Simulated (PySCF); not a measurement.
# CH6B2O: NMR shifts at several levels of theory, part 2 of 2

PySCF 2.14.0. Atoms count from 0. The steps go on from the part before.

## (9) NMR shieldings: KT2/pcSseg-2

Job settings and geometry (Å):

```
{"job": {"kind": "nmr", "xc": "KT2", "basis": "pcSseg-2", "pop": false}, "charge": 0, "multiplicity": 1}
B      2.231594    -0.387610     0.237608
O      1.056999     0.134421    -0.108633
B     -0.130028     0.651699    -0.462469
C     -1.452259    -0.174274    -0.328057
H      2.614438    -0.251345     1.378302
H      2.874815    -0.982529    -0.598334
H     -0.120371     1.787523    -0.890443
H     -1.922209    -0.280524    -1.321134
H     -1.313819    -1.173830     0.108237
H     -2.180576     0.387229     0.281577
```

Method: GIAO KT2/pcSseg-2 NMR shielding, non-relativistic, gas phase.

Output:

```text
coarse grid: 8064 points
cycle   1  E = -169.3908405807  dE =  2.010e-01  |g| = 8.255e-01  |ddm| = 2.746e+00
cycle   2  E = -168.7121347615  dE =  6.787e-01  |g| = 1.925e+00  |ddm| = 1.237e+00
cycle   3  E = -169.5103224723  dE = -7.982e-01  |g| = 2.680e-01  |ddm| = 9.733e-01
cycle   4  E = -169.5252056020  dE = -1.488e-02  |g| = 1.000e-01  |ddm| = 2.079e-01
cycle   5  E = -169.5276232450  dE = -2.418e-03  |g| = 1.853e-02  |ddm| = 7.124e-02
cycle   6  E = -169.5277130295  dE = -8.978e-05  |g| = 7.833e-03  |ddm| = 2.475e-02
cycle   7  E = -169.5277296094  dE = -1.658e-05  |g| = 1.558e-03  |ddm| = 9.103e-03
cycle   8  E = -169.5277302433  dE = -6.339e-07  |g| = 4.713e-04  |ddm| = 2.106e-03
final grid: 77064 points
cycle   9  E = -169.5457549096  dE = -2.881e-04  |g| = 4.510e-03  |ddm| = 3.068e-01
cycle  10  E = -169.5457518986  dE =  3.011e-06  |g| = 5.579e-03  |ddm| = 9.002e-03
cycle  11  E = -169.5457590678  dE = -7.169e-06  |g| = 1.662e-03  |ddm| = 4.695e-03
cycle  12  E = -169.5457595042  dE = -4.364e-07  |g| = 7.221e-04  |ddm| = 1.289e-03
cycle  13  E = -169.5457596097  dE = -1.055e-07  |g| = 1.758e-04  |ddm| = 4.350e-04
cycle  14  E = -169.5457596177  dE = -8.042e-09  |g| = 3.114e-05  |ddm| = 2.384e-04
cycle  15  E = -169.5457596180  dE = -2.776e-10  |g| = 7.928e-06  |ddm| = 4.101e-05
converged SCF energy = -169.5457596180

GIAO shielding tensors (ppm)
atom      isotropic    diamagn.    paramagn.     s11        s22        s33       span
  0 B       59.049     195.719    -136.670     16.486     57.660    103.002     86.516
  1 O      -19.233     392.759    -411.992   -145.350      7.218     80.434    225.784
  2 B       55.493     196.051    -140.558      2.742     65.895     97.843     95.100
  3 C      172.761     245.210     -72.448    155.997    170.826    191.462     35.465
  4 H       25.750      28.914      -3.164     25.154     25.783     26.314      1.160
  5 H       25.749      28.170      -2.421     25.151     25.792     26.303      1.152
  6 H       25.616      27.647      -2.031     24.201     24.391     28.254      4.053
  7 H       30.464      28.756       1.708     27.631     28.238     35.523      7.892
  8 H       30.885      31.354      -0.468     27.925     28.892     35.840      7.915
  9 H       30.440      29.202       1.238     27.611     28.210     35.499      7.888
```

It took 24 s on 1 thread of Arm Neoverse V1, shared host; peak memory 0.79 GiB.

In short: δ C3 9.5, B2 42.8, B0 39.2, O1 343.6, H6 5.56, H4 5.43 ppm (means over like atoms).

## (10) Nuclear shieldings: KT3/pcSseg-2

Same as in step 9 but for these lines:

```diff
@@ -1,2 +1,2 @@
-{"job": {"kind": "nmr", "xc": "KT2", "basis": "pcSseg-2", "pop": false}, "charge": 0, "multiplicity": 1}
+{"job": {"kind": "nmr", "xc": "KT3", "basis": "pcSseg-2", "pop": false}, "charge": 0, "multiplicity": 1}
 B      2.231594    -0.387610     0.237608
```

With the program's defaults for keys left out, this is: GIAO KT3/pcSseg-2 NMR shielding, non-relativistic, gas phase.

Output:

```text
coarse grid: 8064 points
cycle   1  E = -169.2032876359  dE =  1.832e-01  |g| = 8.218e-01  |ddm| = 2.501e+00
cycle   2  E = -168.5442080681  dE =  6.591e-01  |g| = 1.896e+00  |ddm| = 1.305e+00
cycle   3  E = -169.3235766920  dE = -7.794e-01  |g| = 2.641e-01  |ddm| = 1.009e+00
cycle   4  E = -169.3379705720  dE = -1.439e-02  |g| = 9.963e-02  |ddm| = 2.053e-01
cycle   5  E = -169.3403871932  dE = -2.417e-03  |g| = 1.828e-02  |ddm| = 6.971e-02
cycle   6  E = -169.3404762769  dE = -8.908e-05  |g| = 7.644e-03  |ddm| = 2.453e-02
cycle   7  E = -169.3404920833  dE = -1.581e-05  |g| = 1.419e-03  |ddm| = 8.660e-03
cycle   8  E = -169.3404926116  dE = -5.283e-07  |g| = 4.171e-04  |ddm| = 1.878e-03
final grid: 77064 points
cycle   9  E = -169.3565347637  dE = -2.723e-04  |g| = 8.466e-03  |ddm| = 1.894e-01
cycle  10  E = -169.3564859558  dE =  4.881e-05  |g| = 1.836e-02  |ddm| = 1.198e-02
cycle  11  E = -169.3565474099  dE = -6.145e-05  |g| = 1.002e-03  |ddm| = 7.836e-03
cycle  12  E = -169.3565476549  dE = -2.450e-07  |g| = 4.093e-04  |ddm| = 1.818e-03
cycle  13  E = -169.3565477040  dE = -4.909e-08  |g| = 1.183e-04  |ddm| = 5.500e-04
cycle  14  E = -169.3565477079  dE = -3.853e-09  |g| = 2.327e-05  |ddm| = 1.242e-04
cycle  15  E = -169.3565477080  dE = -1.564e-10  |g| = 2.767e-06  |ddm| = 2.443e-05
converged SCF energy = -169.3565477080

GIAO shielding tensors (ppm)
atom      isotropic    diamagn.    paramagn.     s11        s22        s33       span
  0 B       60.735     195.452    -134.717     20.700     58.427    103.077     82.377
  1 O       -3.000     395.939    -398.939   -122.876     22.357     91.520    214.396
  2 B       56.700     196.074    -139.375      5.835     66.562     97.702     91.868
  3 C      172.049     244.751     -72.702    156.636    169.791    189.721     33.085
  4 H       26.053      29.217      -3.164     25.465     26.034     26.660      1.194
  5 H       26.052      28.484      -2.432     25.463     26.045     26.647      1.184
  6 H       25.921      28.197      -2.276     24.603     24.723     28.438      3.835
  7 H       30.633      28.625       2.008     27.837     28.460     35.602      7.765
  8 H       31.058      31.364      -0.306     28.120     29.132     35.921      7.801
  9 H       30.610      29.119       1.491     27.815     28.429     35.584      7.769
```

Run time: 24 s. Hardware: 1 thread of Arm Neoverse V1, shared host; peak memory 0.79 GiB.

Key values: δ C3 9.3, B2 41.9, B0 37.9, O1 326.8, H6 5.43, H4 5.30 ppm (means over like atoms).

## (11) Shielding tensors: B97-D/pcSseg-2

Same as in step 10 but for these lines:

```diff
@@ -1,2 +1,2 @@
-{"job": {"kind": "nmr", "xc": "KT3", "basis": "pcSseg-2", "pop": false}, "charge": 0, "multiplicity": 1}
+{"job": {"kind": "nmr", "xc": "B97-D", "basis": "pcSseg-2", "pop": false}, "charge": 0, "multiplicity": 1}
 B      2.231594    -0.387610     0.237608
```

Method: GIAO B97-D/pcSseg-2 NMR shielding, non-relativistic, gas phase.

Output:

```text
coarse grid: 8064 points
cycle   1  E = -166.5272533281  dE =  1.642e-01  |g| = 8.269e-01  |ddm| = 2.003e+00
cycle   2  E = -165.8918110773  dE =  6.354e-01  |g| = 1.893e+00  |ddm| = 1.209e+00
cycle   3  E = -166.6433457994  dE = -7.515e-01  |g| = 2.770e-01  |ddm| = 9.327e-01
cycle   4  E = -166.6588453580  dE = -1.550e-02  |g| = 1.001e-01  |ddm| = 1.927e-01
cycle   5  E = -166.6612296188  dE = -2.384e-03  |g| = 1.855e-02  |ddm| = 6.754e-02
cycle   6  E = -166.6613171018  dE = -8.748e-05  |g| = 8.252e-03  |ddm| = 2.342e-02
cycle   7  E = -166.6613352438  dE = -1.814e-05  |g| = 1.508e-03  |ddm| = 8.528e-03
cycle   8  E = -166.6613358281  dE = -5.844e-07  |g| = 4.003e-04  |ddm| = 1.803e-03
final grid: 77064 points
cycle   9  E = -166.6665511634  dE = -1.721e-04  |g| = 4.304e-03  |ddm| = 5.762e-02
cycle  10  E = -166.6665507329  dE =  4.306e-07  |g| = 4.395e-03  |ddm| = 1.230e-02
cycle  11  E = -166.6665560696  dE = -5.337e-06  |g| = 1.308e-03  |ddm| = 5.283e-03
cycle  12  E = -166.6665563795  dE = -3.099e-07  |g| = 4.971e-04  |ddm| = 8.413e-04
cycle  13  E = -166.6665564173  dE = -3.777e-08  |g| = 1.806e-04  |ddm| = 2.745e-04
cycle  14  E = -166.6665564249  dE = -7.665e-09  |g| = 2.648e-05  |ddm| = 1.432e-04
cycle  15  E = -166.6665564251  dE = -1.842e-10  |g| = 7.067e-06  |ddm| = 2.859e-05
converged SCF energy = -166.6665564251

GIAO shielding tensors (ppm)
atom      isotropic    diamagn.    paramagn.     s11        s22        s33       span
  0 B       57.501     194.763    -137.262     16.238     54.524    101.743     85.505
  1 O       -4.362     406.123    -410.485   -128.011     21.752     93.173    221.184
  2 B       53.130     195.317    -142.187      0.513     62.808     96.069     95.556
  3 C      169.910     245.512     -75.602    153.995    168.459    187.275     33.281
  4 H       26.020      29.615      -3.595     25.526     25.912     26.621      1.096
  5 H       26.019      29.067      -3.048     25.524     25.922     26.611      1.086
  6 H       25.901      28.936      -3.035     24.519     24.820     28.364      3.845
  7 H       30.662      28.872       1.790     27.892     28.561     35.534      7.642
  8 H       31.085      31.292      -0.207     28.201     29.259     35.794      7.594
  9 H       30.637      29.298       1.339     27.867     28.533     35.510      7.643
```

Wall time 24 s (1 thread of Arm Neoverse V1, shared host); peak memory 0.79 GiB.

Key values: δ C3 9.1, B2 43.2, B0 38.9, O1 329.6, H6 5.49, H4 5.38 ppm (means over like atoms).

## (12) Shielding tensors: B3LYP/pcSseg-2

Same as in step 11 but for these lines:

```diff
@@ -1,2 +1,2 @@
-{"job": {"kind": "nmr", "xc": "B97-D", "basis": "pcSseg-2", "pop": false}, "charge": 0, "multiplicity": 1}
+{"job": {"kind": "nmr", "xc": "B3LYP", "basis": "pcSseg-2", "pop": false}, "charge": 0, "multiplicity": 1}
 B      2.231594    -0.387610     0.237608
```

With the program's defaults for keys left out, this is: GIAO B3LYP/pcSseg-2 NMR shielding, non-relativistic, gas phase.

Output:

```text
coarse grid: 8064 points
cycle   1  E = -166.6893088493  dE =  1.988e-01  |g| = 7.323e-01  |ddm| = 1.970e+00
cycle   2  E = -166.4455967582  dE =  2.437e-01  |g| = 1.335e+00  |ddm| = 8.873e-01
cycle   3  E = -166.7850570896  dE = -3.395e-01  |g| = 1.565e-01  |ddm| = 5.991e-01
cycle   4  E = -166.7897376114  dE = -4.681e-03  |g| = 4.993e-02  |ddm| = 9.740e-02
cycle   5  E = -166.7903409092  dE = -6.033e-04  |g| = 6.724e-03  |ddm| = 3.161e-02
cycle   6  E = -166.7903527556  dE = -1.185e-05  |g| = 2.371e-03  |ddm| = 8.725e-03
cycle   7  E = -166.7903541987  dE = -1.443e-06  |g| = 3.289e-04  |ddm| = 2.595e-03
final grid: 77064 points
cycle   8  E = -166.7968835123  dE = -8.307e-05  |g| = 4.301e-03  |ddm| = 4.584e-02
cycle   9  E = -166.7968815652  dE =  1.947e-06  |g| = 5.130e-03  |ddm| = 5.500e-03
cycle  10  E = -166.7968877268  dE = -6.162e-06  |g| = 5.514e-04  |ddm| = 2.890e-03
cycle  11  E = -166.7968877503  dE = -2.352e-08  |g| = 4.071e-04  |ddm| = 4.283e-04
cycle  12  E = -166.7968877797  dE = -2.937e-08  |g| = 5.532e-05  |ddm| = 1.720e-04
cycle  13  E = -166.7968877804  dE = -7.630e-10  |g| = 1.014e-05  |ddm| = 5.887e-05
converged SCF energy = -166.7968877804

GIAO shielding tensors (ppm)
atom      isotropic    diamagn.    paramagn.     s11        s22        s33       span
  0 B       53.785     192.577    -138.791      8.270     51.095    101.991     93.721
  1 O      -12.499     404.944    -417.443   -147.138     18.618     91.023    238.161
  2 B       49.311     192.701    -143.390     -7.457     59.108     96.281    103.738
  3 C      169.586     243.018     -73.432    152.662    168.189    187.906     35.244
  4 H       26.016      29.461      -3.445     25.488     25.900     26.659      1.171
  5 H       26.015      29.010      -2.996     25.487     25.909     26.649      1.162
  6 H       25.915      28.939      -3.024     24.579     24.780     28.387      3.807
  7 H       30.661      29.014       1.647     27.775     28.567     35.641      7.866
  8 H       31.062      30.989       0.074     28.082     29.233     35.872      7.790
  9 H       30.631      29.350       1.281     27.751     28.531     35.610      7.859
```

Wall time 16 s (1 thread of Arm Neoverse V1, shared host); peak memory 1.2 GiB.

This run: δ C3 9.6, B2 47.1, B0 42.6, O1 338.4, H6 5.47, H4 5.37 ppm (means over like atoms).

## (13) Comparing the runs: NMR shifts

Shifts (ppm), means over like atoms, with basis size and wall time:

```
           run    C3    H6    H4    H7    B2    B0     O1  functions   time
   HF/pcSseg-2   9.8  5.05  5.00  0.56  46.6  42.1  263.9        228  9.2 s
  LDA/pcSseg-2  10.1  5.87  5.77  0.64  48.6  46.0  386.3        228   20 s
  PBE/pcSseg-2   9.8  5.71  5.59  0.63  45.5  41.6  360.8        228   24 s
 BLYP/pcSseg-2   9.6  5.59  5.47  0.62  45.6  40.9  356.9        228   24 s
 BP86/pcSseg-2   9.7  5.67  5.55  0.62  45.1  41.0  354.5        228   24 s
 OPBE/pcSseg-2   9.6  5.67  5.56  0.63  43.3  39.5  336.6        228   23 s
  KT2/pcSseg-2   9.5  5.56  5.43  0.58  42.8  39.2  343.6        228   24 s
  KT3/pcSseg-2   9.3  5.43  5.30  0.59  41.9  37.9  326.8        228   24 s
B97-D/pcSseg-2   9.1  5.49  5.38  0.60  43.2  38.9  329.6        228   24 s
B3LYP/pcSseg-2   9.6  5.47  5.37  0.60  47.1  42.6  338.4        228   16 s
```

## (14) Summary of results

What follows sums up all 2 parts.

| quantity | value |
| --- | --- |
| rotational constants (main isotopes) | 29.90, 4.14, 3.85 GHz |
| ¹³C shifts against TMS (HF/pcSseg-2) | 9.8 ppm |
| ¹H shifts against TMS (HF/pcSseg-2, means over atoms taken as alike) | 5.05, 5.00, 0.56 ppm |
| ¹¹B shifts against BF3·OEt2 (HF/pcSseg-2) | 46.6, 42.1 ppm |
| ¹⁷O shifts against H2O (HF/pcSseg-2) | 263.9 ppm |
| range of the shift of O1 | 263.9 to 386.3 ppm |

Single values in the summary come from the first run of each kind that ended normally (HF/pcSseg-2), which need not be the best level. The optimisation took 4 steps and gained 0.124 eV; among the close pairs (by a distance rule), B0–H5 changed most, from 1.158 to 1.211 Å. No frequency check was run at this level, so the end point may be a saddle. At HF/pcSseg-2: The largest span, 219 ppm, is at O1, where the paramagnetic term is -360 ppm. Across the 10 runs the shift of O1 moves most, between 263.9 (HF/pcSseg-2) and 386.3 ppm (LDA/pcSseg-2).
